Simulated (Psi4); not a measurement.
# CH3InN− ([In(CN)H3]-) at UMS0/def2-TZVPP (density fitting, core potential)

What is the electrostatic solvation energy at fixed shape (ddCOSMO, ethanol) of CH3InN− ([In(CN)H3]-) at UMS0/def2-TZVPP (density fitting, core potential)? 

Program for the calculation: Psi4 1.11.

## Step 1: The molecule

CH3InN−: 6 atoms, total charge -1, spin state singlet. SMILES: `[H][In-]([H])([H])[C]#N`. The shape comes from GFN1-xTB, which is rough for such elements, and wasn't checked as a minimum.

Bond lengths: In1–C2 2.222 Å, C2–N3 1.159 Å, In1–H4 1.740 Å, In1–H5 1.741 Å, In1–H6 1.740 Å. Angles: In1–C2–N3 179.4°, C2–In1–H4 105.4°, C2–In1–H5 105.6°, C2–In1–H6 105.4°, H4–In1–H5 113.3°, H4–In1–H6 113.2°, H5–In1–H6 113.0°.

## Step 2: The charge distribution at UMS0/def2-TZVPP (density fitting, core potential)

Input file job.dat:

```
memory 1.6 GB

molecule system {
  -1 1
  In    -0.01814137    -0.00823921    -1.32626649
  C      0.03426073     0.03042459     2.87141995
  N      0.07727090     0.03265447     5.06195268
  H      3.14070592    -0.00895730    -2.23754912
  H     -1.62777229     2.71965604    -2.21426769
  H     -1.60632390    -2.76553859    -2.15528934
  units bohr
  symmetry c1
  no_reorient
  no_com
}

set reference uks
set scf_type mem_df

e, wfn = energy('ms0/def2-TZVPP', return_wfn=True)
oeprop(wfn, 'NO_OCCUPATIONS', 'MULTIPOLE(3)', 'MULLIKEN_CHARGES', 'ESP_AT_NUCLEI', title='MS0')
print_variables()
```

Command:

```sh
$ psi4 -i job.dat -o job.out -n 1
```

job.out:

```text
[...]
    !!!  WARNING: ECP capability is in beta. Please check occupations closely.  !!!
[...]
  Running in c1 symmetry.
[...]
  Nuclear repulsion =   97.552920348249771
[...]
  Multiplicity = 1
[...]
  Nalpha       = 19
  Nbeta        = 19
[...]
    Number of basis functions: 154
[...]
   @DF-UKS iter   1:  -284.52245905508016   -1.09972e+00   5.43672e-03 DIIS/ADIIS
[...]
   @DF-UKS iter   9:  -284.88945487716359   -2.23220e-08   3.59019e-07 DIIS
[...]
   @S^2 Observed:               -1.207922651E-13
[...]
    Orbital Energies [Eh]
    ---------------------
    Alpha Occupied:
       1A    -13.949621     2A     -9.850785     3A     -4.422455
       4A     -2.816061     5A     -2.813419     6A     -2.813406
       7A     -0.684413     8A     -0.502611     9A     -0.499066
      10A     -0.499038    11A     -0.491651    12A     -0.491632
      13A     -0.271434    14A     -0.187729    15A     -0.126860
      16A     -0.126833    17A     -0.119189    18A     -0.085483
      19A     -0.085210
    Alpha Virtual:
      20A      0.149071    21A      0.165870    22A      0.166015
      23A      0.183717    24A      0.183739    25A      0.187417
[...]
  @DF-UKS Final Energy:  -284.88945487716359
   => Energetics <=
    Nuclear Repulsion Energy =             97.5529203482497707
    One-Electron Energy =                -663.6742896008890966
    Two-Electron Energy =                 311.5592466143808679
    DFT Exchange-Correlation Energy =     -30.3273322389051643
    Empirical Dispersion Energy =           0.0000000000000000
    VV10 Nonlocal Energy =                  0.0000000000000000
    Total Energy =                       -284.8894548771635868
[...]
 Multipole Moments:
 ------------------------------------------------------------------------------------
     Multipole            Electronic (a.u.)      Nuclear  (a.u.)        Total (a.u.)
 ------------------------------------------------------------------------------------
 L = 1.  Multiply by 2.5417464519 to convert [e a0] to [Debye]
 Dipole X            :         -0.2859228            0.2721016           -0.0138212
 Dipole Y            :         -0.1886408            0.1832656           -0.0053753
 Dipole Z            :        -19.1990346           18.2034860           -0.9955486
 Magnitude           :                                                    0.9956590
 L = 2.  Multiply by 1.3450342976 to convert [e a0^2] to [Debye ang]
 Quadrupole XX       :        -48.9519671           15.1497024          -33.8022647
 Quadrupole XY       :         -0.0107543            0.0142935            0.0035392
[...]
  Mulliken Charges: (a.u.)
   Center  Symbol    Alpha    Beta     Spin     Total
       1    IN    10.28766 10.28766  0.00000  0.42468
       2     C     3.15749  3.15749  0.00000 -0.31497
       3     N     3.59762  3.59762  0.00000 -0.19524
       4     H     0.65206  0.65206  0.00000 -0.30412
       5     H     0.65301  0.65301  0.00000 -0.30602
       6     H     0.65216  0.65216  0.00000 -0.30433
   Total alpha = 19.00000, Total beta = 19.00000, Total charge = -1.00000
  Natural Orbital Occupations:
[...]
```

Run time: 35 s. Hardware: 1 thread of Intel Xeon Platinum 8259CL at 2.50GHz (Skylake/Cascade Lake), shared host; peak memory 0.84 GiB.

Atomic charges (e):

| atom | Mulliken |
| --- | --- |
| In1 | +0.425 |
| C2 | -0.315 |
| N3 | -0.195 |
| H4 | -0.304 |
| H5 | -0.306 |
| H6 | -0.304 |

## Step 3: Energy and one-electron properties at UMS0/def2-TZVPP (density fitting, core potential, ddCOSMO ethanol)

Input file ch3inn.inp:

```
memory 1.6 GB

molecule m {
  -1 1
  In    -0.009600    -0.004360    -0.701830
  C      0.018130     0.016100     1.519490
  N      0.040890     0.017280     2.678670
  H      1.661990    -0.004740    -1.184060
  H     -0.861380     1.439180    -1.171740
  H     -0.850030    -1.463460    -1.140530
  symmetry c1
  no_reorient
  no_com
}

set globals {
  basis def2-TZVPP
  reference uks
  scf_type mem_df
  ddx true
  ddx_model cosmo
  ddx_solvent ethanol
  ddx_radii_set uff
}

energy_value, wavefunction = energy('ms0', return_wfn=True)
oeprop(wavefunction, 'NO_OCCUPATIONS', 'MULTIPOLE(3)', 'MULLIKEN_CHARGES', 'ESP_AT_NUCLEI')
```

Command:

```sh
$ psi4 -i ch3inn.inp -o ch3inn.out -n 1
```

ch3inn.out:

```text
[...]
    !!!  WARNING: ECP capability is in beta. Please check occupations closely.  !!!
[...]
  Running in c1 symmetry.
[...]
  Nuclear repulsion =   97.552920354073265
[...]
  Multiplicity = 1
[...]
  Nalpha       = 19
  Nbeta        = 19
[...]
    Number of basis functions: 154
[...]
   @DF-UKS iter   1:  -284.54927467454451   -1.05113e+00   5.72540e-03 DIIS/ADIIS
[...]
   @DF-UKS iter  11:  -284.96907724752305   -9.21051e-09   1.47536e-07 DIIS
[...]
   @S^2 Observed:               -5.684341886E-14
[...]
    Orbital Energies [Eh]
    ---------------------
    Alpha Occupied:
       1A    -14.110397     2A    -10.011550     3A     -4.577052
       4A     -2.970773     5A     -2.968016     6A     -2.967939
       7A     -0.845908     8A     -0.657475     9A     -0.653661
      10A     -0.653590    11A     -0.646311    12A     -0.646274
      13A     -0.429130    14A     -0.346522    15A     -0.288036
      16A     -0.287990    17A     -0.277822    18A     -0.241068
      19A     -0.240170
    Alpha Virtual:
      20A     -0.022219    21A      0.013133    22A      0.014543
      23A      0.033401    24A      0.042450    25A      0.074857
[...]
  @DF-UKS Final Energy:  -284.96907724752305
   => Energetics <=
    Nuclear Repulsion Energy =             97.5529203540732652
    One-Electron Energy =                -663.7228983760423944
    Two-Electron Energy =                 311.6151844572046912
    DFT Exchange-Correlation Energy =     -30.3343325213334758
    Empirical Dispersion Energy =           0.0000000000000000
    VV10 Nonlocal Energy =                  0.0000000000000000
    DD Solvation Energy =                 -0.0799511614251723
    Total Energy =                       -284.9690772475230460
[...]
 Multipole Moments:
 ------------------------------------------------------------------------------------
     Multipole            Electronic (a.u.)      Nuclear  (a.u.)        Total (a.u.)
 ------------------------------------------------------------------------------------
 L = 1.  Multiply by 2.5417464519 to convert [e a0] to [Debye]
 Dipole X            :         -0.2782199            0.2721017           -0.0061182
 Dipole Y            :         -0.2079218            0.1832656           -0.0246562
 Dipole Z            :        -19.3447127           18.2034861           -1.1412266
 Magnitude           :                                                    1.1415093
 L = 2.  Multiply by 1.3450342976 to convert [e a0^2] to [Debye ang]
 Quadrupole XX       :        -48.8109260           15.1497024          -33.6612236
 Quadrupole XY       :         -0.0295173            0.0142935           -0.0152238
[...]
  Mulliken Charges: (a.u.)
   Center  Symbol    Alpha    Beta     Spin     Total
       1    IN    10.26634 10.26634  0.00000  0.46731
       2     C     3.15843  3.15843  0.00000 -0.31686
       3     N     3.60950  3.60950  0.00000 -0.21900
       4     H     0.65450  0.65450  0.00000 -0.30901
       5     H     0.65600  0.65600  0.00000 -0.31200
       6     H     0.65522  0.65522  0.00000 -0.31045
   Total alpha = 19.00000, Total beta = 19.00000, Total charge = -1.00000
  Natural Orbital Occupations:
[...]
```

Wall time 56 s (1 thread of Intel Xeon Platinum 8259CL at 2.50GHz (Skylake/Cascade Lake), shared host); peak memory 0.85 GiB.

Atomic charges (e):

| atom | Mulliken |
| --- | --- |
| In1 | +0.467 |
| C2 | -0.317 |
| N3 | -0.219 |
| H4 | -0.309 |
| H5 | -0.312 |
| H6 | -0.310 |

## Step 4: Summary of results

At UMS0/def2-TZVPP (density fitting, core potential):

| quantity | value |
| --- | --- |
| gas phase: total energy | -284.88945 Eh |
| gas phase: HOMO energy | -2.32 eV |
| gas phase: LUMO energy | 4.06 eV |
| gas phase: HOMO–LUMO gap (to an unbound level, set by the basis) | 6.38 eV |
| ddCOSMO, ethanol: total energy | -284.96908 Eh |
| ddCOSMO, ethanol: HOMO energy | -6.54 eV |
| ddCOSMO, ethanol: LUMO energy | -0.60 eV |
| ddCOSMO, ethanol: HOMO–LUMO gap | 5.93 eV |
| ddCOSMO, ethanol: solvent term in the energy | -209.9 kJ/mol |
| energy change from gas to solvent at fixed shape | -2.167 eV |

The solvent model (ddCOSMO, ethanol) lowers the energy by 2.17 eV (−50 kcal/mol) at the same shape. It holds the electrostatic part alone, without cavity or dispersion terms. Mulliken charges (gas phase) run from -0.31 on C2 to +0.42 on In1; they depend strongly on the basis. Mulliken charges (ddCOSMO, ethanol) run from -0.32 on C2 to +0.47 on In1; they depend strongly on the basis.
